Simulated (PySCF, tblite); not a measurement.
# C3H9AlN2: geometry, infrared bands and NMR shifts

Aim: predict the infrared bands and NMR shifts of C3H9AlN2 (`C1C[NH][AlH][NH]C1`).

The runs use tblite 0.8.0 and PySCF 2.14.0, with density-fitted response routines of our own; the level of theory stands in each step. All values are computed, except where a source is named. Atoms are numbered from 0 throughout.

**1. The starting structure**

15 atoms, charge 0, multiplicity 1; geometry from: force field or distance geometry start.

Bonds of the start (Å): C0–C1 1.51, C1–N2 1.45, N2–Al3 1.90, Al3–N4 1.92, N4–C5 1.47, C5–C0 1.48, C0–H6 1.11, C0–H7 1.13, C1–H8 1.10, C1–H9 1.11, N2–H10 1.05, Al3–H11 1.59, N4–H12 1.05, C5–H13 1.11, C5–H14 1.13.

**2. Relaxing the molecule with GFN2-xTB**

The job: settings as JSON, then the geometry in Å.

```
{"job": {"kind": "relax", "xc": "GFN2-xTB", "basis": "xTB"}, "charge": 0, "multiplicity": 1}
C     -0.544900    -0.835300    -0.411500
C     -1.405300     0.260300     0.178900
N     -0.882200     1.587000    -0.089100
Al     1.012600     1.485200     0.033600
N      1.774800    -0.278700    -0.013900
C      0.675800    -1.190800     0.342000
H     -0.287000    -0.636900    -1.470100
H     -1.190000    -1.756700    -0.445700
H     -1.577400     0.180200     1.261500
H     -2.386100     0.213100    -0.330600
H     -1.217100     1.860800    -1.045500
H      1.845400     2.783700    -0.351000
H      2.533800    -0.422300     0.692000
H      1.070200    -2.219500     0.170600
H      0.573000    -1.022100     1.456900
```

Launch:

```
> OMP_NUM_THREADS=1 python probes_run.py task.json out
```

One launch serves the whole session: the jobs run in the order shown.

What it wrote:

```text
step      E/eV     max force
  0    -487.54913    2.782
  1    -487.84984    1.614
  2    -488.03454    1.084
  3    -488.19837    1.103
  4    -488.27661    0.795
  5    -488.35612    0.708
  6    -488.40402    0.710
  7    -488.44234    0.576
  8    -488.46734    0.366
  9    -488.48640    0.367
 10    -488.50535    0.377
 11    -488.52502    0.403
 12    -488.54536    0.380
 13    -488.56268    0.323
 14    -488.57430    0.288
 15    -488.58097    0.227
 16    -488.58623    0.223
 17    -488.59175    0.227
 18    -488.59857    0.183
 19    -488.60267    0.146
 20    -488.60748    0.166
 21    -488.61125    0.146
 22    -488.61474    0.165
 23    -488.61770    0.141
 24    -488.62033    0.201
 25    -488.62343    0.205
 26    -488.62652    0.136
 27    -488.62858    0.088
 28    -488.62973    0.090
 29    -488.63086    0.088
 30    -488.63174    0.073
 31    -488.63259    0.061
 32    -488.63331    0.058
 33    -488.63396    0.071
 34    -488.63454    0.062
 35    -488.63515    0.059
 36    -488.63584    0.066
 37    -488.63667    0.068
 38    -488.63760    0.115
 39    -488.63856    0.082
 40    -488.63950    0.155
 41    -488.64055    0.097
 42    -488.64172    0.127
 43    -488.64249    0.138
 44    -488.64333    0.106
 45    -488.64432    0.076
 46    -488.64535    0.075
 47    -488.64621    0.071
 48    -488.64683    0.072
 49    -488.64749    0.078
 50    -488.64848    0.094
 51    -488.64971    0.090
 52    -488.65085    0.081
 53    -488.65177    0.089
 54    -488.65274    0.094
 55    -488.65406    0.111
 56    -488.65570    0.112
 57    -488.65711    0.076
 58    -488.65808    0.074
 59    -488.65872    0.086
 60    -488.65917    0.093
 61    -488.65990    0.061
 62    -488.66066    0.050
 63    -488.66103    0.073
 64    -488.66148    0.054
 65    -488.66206    0.061
 66    -488.66255    0.074
 67    -488.66294    0.073
 68    -488.66336    0.061
 69    -488.66381    0.049
 70    -488.66416    0.039
 71    -488.66433    0.028
 72    -488.66442    0.022
 73    -488.66448    0.017
 74    -488.66456    0.019
 75    -488.66464    0.018
 76    -488.66470    0.016
 77    -488.66473    0.012
 78    -488.66476    0.013
 79    -488.66479    0.013
 80    -488.66484    0.016
 81    -488.66490    0.016
 82    -488.66494    0.014
 83    -488.66497    0.016
 84    -488.66500    0.018
 85    -488.66506    0.018
 86    -488.66515    0.024
 87    -488.66527    0.027
 88    -488.66542    0.028
 89    -488.66559    0.026
 90    -488.66574    0.025
 91    -488.66586    0.025
 92    -488.66596    0.020
 93    -488.66603    0.019
 94    -488.66610    0.019
 95    -488.66615    0.018
 96    -488.66619    0.018
 97    -488.66624    0.019
 98    -488.66630    0.021
 99    -488.66638    0.018
100    -488.66643    0.012
101    -488.66645    0.012
102    -488.66647    0.010
103    -488.66649    0.010
```

The steps of the relaxation: (not every step is listed)

```csv
step,energy from step 0 (eV),largest force (eV/Å)
0,0.0000,2.7822
1,-0.3007,1.6139
2,-0.4854,1.0838
3,-0.6492,1.1030
4,-0.7275,0.7950
5,-0.8070,0.7084
6,-0.8549,0.7103
7,-0.8932,0.5761
8,-0.9182,0.3657
17,-1.0426,0.2269
26,-1.0774,0.1360
35,-1.0860,0.0588
44,-1.0942,0.1064
53,-1.1026,0.0894
62,-1.1115,0.0499
71,-1.1152,0.0279
80,-1.1157,0.0159
89,-1.1165,0.0263
98,-1.1172,0.0206
99,-1.1173,0.0179
100,-1.1173,0.0121
101,-1.1173,0.0121
102,-1.1173,0.0104
103,-1.1174,0.0099
```

Close pairs (by a distance rule), those that changed most:

```csv
bond,before (Å),after (Å),change (Å)
Al3–N4,1.922,1.784,-0.138
N2–Al3,1.901,1.784,-0.118
Al3–H11,1.590,1.515,-0.075
C0–C5,1.478,1.527,+0.049
N2–H10,1.050,1.012,-0.038
N4–H12,1.046,1.012,-0.034
C5–H14,1.132,1.099,-0.034
C0–H7,1.125,1.092,-0.033
```

The next job starts from the end point, and lists it.

**3. Infrared spectrum with GFN2-xTB**

The job: settings as JSON, then the geometry in Å.

```
{"job": {"kind": "ir", "xc": "GFN2-xTB", "basis": "xTB"}, "charge": 0, "multiplicity": 1}
C     -0.522391    -0.912620    -0.416008
C     -1.415757     0.245118     0.022947
N     -0.725738     1.525612    -0.144523
Al     1.053549     1.486151    -0.263546
N      1.654531    -0.070354     0.368020
C      0.687594    -1.164486     0.480458
H     -0.146572    -0.677233    -1.417540
H     -1.122211    -1.823580    -0.469951
H     -1.726579     0.091216     1.065650
H     -2.323095     0.229319    -0.597396
H     -1.386277     2.292084    -0.120737
H      1.903506     2.545071    -0.935376
H      2.557905    -0.355984     0.724739
H      1.156360    -2.106798     0.163433
H      0.350761    -1.295527     1.517918
```

What it wrote:

```text
mode    cm-1     km/mol
  1      77.0      4.00
  2     121.7      0.01
  3     271.1     24.69
  4     316.4      5.51
  5     366.9      8.77
  6     409.8    121.95
  7     422.5     16.07
  8     451.1    130.46
  9     514.5     40.26
 10     530.4    151.86
 11     683.9     10.55
 12     793.2    223.91
 13     852.7      3.24
 14     904.1     39.33
 15     906.5      0.73
 16    1000.6      9.95
 17    1090.9      3.53
 18    1112.1     52.25
 19    1125.3      1.23
 20    1157.4      0.32
 21    1189.1      0.48
 22    1229.8    111.06
 23    1245.0     29.21
 24    1269.5      2.37
 25    1344.7      6.20
 26    1365.1      4.03
 27    1367.1      2.95
 28    1442.8      1.81
 29    1490.7      0.02
 30    1500.7      5.25
 31    1932.4    450.71
 32    2849.6     33.08
 33    2854.6    107.85
 34    2885.1     73.74
 35    2887.0    100.51
 36    2925.8     69.62
 37    2969.6     55.48
 38    3391.3      3.19
 39    3395.3      3.55
```

The strongest bands and the atoms that carry them (share of the mass-weighted mode):

```csv
cm⁻¹,km/mol,atoms
410,122.0,"H11 61 %, Al3 20 %"
451,130.5,"H12 46 %, H10 40 %"
530,151.9,H11 85 %
793,223.9,"Al3 44 %, N2 18 %, N4 18 %"
1230,111.1,"H12 20 %, H10 19 %, H13 12 %, H9 12 %"
1932,450.7,H11 96 %
2855,107.8,"H14 32 %, H13 31 %, H8 14 %, H9 13 %"
2887,100.5,"H13 41 %, H14 39 %"
```

**4. Shielding tensors: PBE0/pcSseg-1**

The job, as its differences from that of step 3:

```diff
@@ -1,2 +1,2 @@
-{"job": {"kind": "ir", "xc": "GFN2-xTB", "basis": "xTB"}, "charge": 0, "multiplicity": 1}
+{"job": {"kind": "nmr", "xc": "PBE0", "basis": "pcSseg-1"}, "charge": 0, "multiplicity": 1}
 C     -0.522391    -0.912620    -0.416008
```

Method: GIAO PBE0/pcSseg-1 NMR shielding, non-relativistic, gas phase.

What it wrote:

```text
coarse grid: 12592 points
cycle   1  E = -471.1806014404  dE =  5.925e-01  |g| = 5.924e-01  |ddm| = 3.447e+00
cycle   2  E = -471.0867092976  dE =  9.389e-02  |g| = 8.803e-01  |ddm| = 1.097e+00
cycle   3  E = -471.2616104077  dE = -1.749e-01  |g| = 5.580e-02  |ddm| = 6.884e-01
cycle   4  E = -471.2621754851  dE = -5.651e-04  |g| = 2.601e-02  |ddm| = 5.977e-02
cycle   5  E = -471.2623290037  dE = -1.535e-04  |g| = 6.103e-03  |ddm| = 2.485e-02
cycle   6  E = -471.2623375216  dE = -8.518e-06  |g| = 7.357e-04  |ddm| = 5.275e-03
final grid: 115848 points
cycle   7  E = -471.2926410494  dE = -2.888e-05  |g| = 8.860e-03  |ddm| = 2.773e-02
cycle   8  E = -471.2926251361  dE =  1.591e-05  |g| = 1.220e-02  |ddm| = 1.616e-02
cycle   9  E = -471.2926601969  dE = -3.506e-05  |g| = 9.109e-04  |ddm| = 9.399e-03
cycle  10  E = -471.2926603590  dE = -1.621e-07  |g| = 2.597e-04  |ddm| = 7.256e-04
cycle  11  E = -471.2926603733  dE = -1.426e-08  |g| = 3.483e-05  |ddm| = 2.332e-04
cycle  12  E = -471.2926603735  dE = -2.561e-10  |g| = 8.959e-06  |ddm| = 4.702e-05
converged SCF energy = -471.2926603735

GIAO shielding tensors (ppm)
atom      isotropic    diamagn.    paramagn.     s11        s22        s33       span
  0 C      142.196     249.432    -107.236    130.936    143.008    152.644     21.708
  1 C      135.409     242.440    -107.031    126.046    130.863    149.316     23.269
  2 N      203.037     320.230    -117.193    184.601    208.978    215.532     30.931
  3 Al     398.659     797.077    -398.418    378.724    387.296    429.955     51.231
  4 N      202.962     320.216    -117.254    184.353    209.175    215.359     31.006
  5 C      135.442     242.464    -107.022    126.025    130.903    149.397     23.372
  6 H       30.357      31.489      -1.132     27.354     28.875     34.842      7.488
  7 H       29.391      30.136      -0.744     24.857     28.000     35.318     10.461
  8 H       28.300      29.509      -1.209     24.019     26.723     34.157     10.138
  9 H       28.367      29.146      -0.779     22.920     27.538     34.642     11.722
 10 H       30.046      31.240      -1.195     22.858     27.678     39.601     16.743
 11 H       27.606      29.154      -1.548     24.037     24.578     34.203     10.166
 12 H       30.028      31.229      -1.201     22.844     27.659     39.581     16.737
 13 H       28.371      29.160      -0.789     22.918     27.555     34.639     11.721
 14 H       28.300      29.519      -1.219     24.020     26.734     34.146     10.125
```

Wall time 18 s (1 thread of Arm Neoverse V1, shared host); peak memory 0.73 GiB.

Shifts follow as δ = σ(reference) − σ, with reference shieldings (ppm) from runs at the same level and on the same kind of geometry: ¹H TMS 31.72, ¹³C TMS 186.9, ¹⁵N NH3 267.7, ²⁷Al AlH4- 490.0. The references are single molecules in the gas phase, so shifts against H2O, NH3, PH3, H3PO4 or CFCl3 are not on the usual liquid scales and can be off by tens of ppm. Shifts against hydride references such as AlH4− lie on their own scale. Atoms listed in one row are averaged.

```csv
atoms,environment,σ (ppm),δ (ppm)
"C1, C5",sp3 CH2 bonded to N,135.4,51.5
C0,sp3 CH2 in a ring,142.2,44.7
H11,"hydrogen on an aluminium bonded to 2 N, in a 6-membered ring",27.61,4.11
"H8, H9, H13, H14",hydrogen on an sp3 CH2 bonded to N,28.33,3.38
"H6, H7",hydrogen on an sp3 CH2 in a ring,29.87,1.84
"H10, H12","hydrogen on a nitrogen bonded to C, Al, in a 6-membered ring",30.04,1.68
"N2, N4","nitrogen bonded to C, Al, H, in a 6-membered ring",203.0,64.7
Al3,"aluminium bonded to 2 N, H, in a 6-membered ring",398.7,91.3
```

The run also stored atomic charges by several schemes (e):

```csv
atoms,Mulliken,IAO,Hirshfeld,ESP fit
C0,-0.32,-0.26,-0.07,-0.37
"C1, C5",0.02,-0.13,-0.03,0.30
"N2, N4",-0.75,-0.71,-0.32,-0.89
Al3,0.97,0.91,0.51,0.95
```

Mayer bond orders: C0–C1 1.04, C1–N2 0.97, N2–Al3 0.95, Al3–N4 0.95, N4–C5 0.97, C5–C0 1.04.

Ring of atoms C0, C1, N2, Al3, N4, C5: NICS(0) -3.2, NICS(1) -2.5, NICS(1)zz 1.7 ppm (means of both faces; NICS(1) differs between them: -4.8 and -0.3).

**5. Results**

| quantity | value |
| --- | --- |
| strongest single infrared mode (GFN2-xTB) | 1932 cm⁻¹, 451 km/mol |
| zero-point energy (GFN2-xTB) | 75.3 kcal/mol |
| ¹³C shifts against TMS (PBE0/pcSseg-1, means over atoms taken as alike) | 51.5, 44.7 ppm |
| ¹H shifts against TMS (PBE0/pcSseg-1, means over atoms taken as alike) | 4.11, 3.38, 1.84, 1.68 ppm |
| ¹⁵N shifts against NH3 (PBE0/pcSseg-1, means over atoms taken as alike) | 64.7 ppm |
| ²⁷Al shifts against AlH4- (PBE0/pcSseg-1) | 91.3 ppm |

**Reading.** The optimisation took 103 steps and gained 1.117 eV; among the close pairs (by a distance rule), Al3–N4 changed most, from 1.922 to 1.784 Å. All 39 modes are real, so the xTB geometry is a minimum. The strongest single mode, at 1932 cm⁻¹, moves mainly H11. Unscaled tight-binding wavenumbers are off by several per cent, some by more. Its intensities can rank the bands wrongly. C1, C5 (mean) (sp3 CH2 bonded to N) lies farthest downfield among carbon, at 51.5 ppm; pulled downfield by the heteroatom. At PBE0/pcSseg-1: Shielding is most anisotropic at Al3 (span 51 ppm, paramagnetic term -398 ppm).
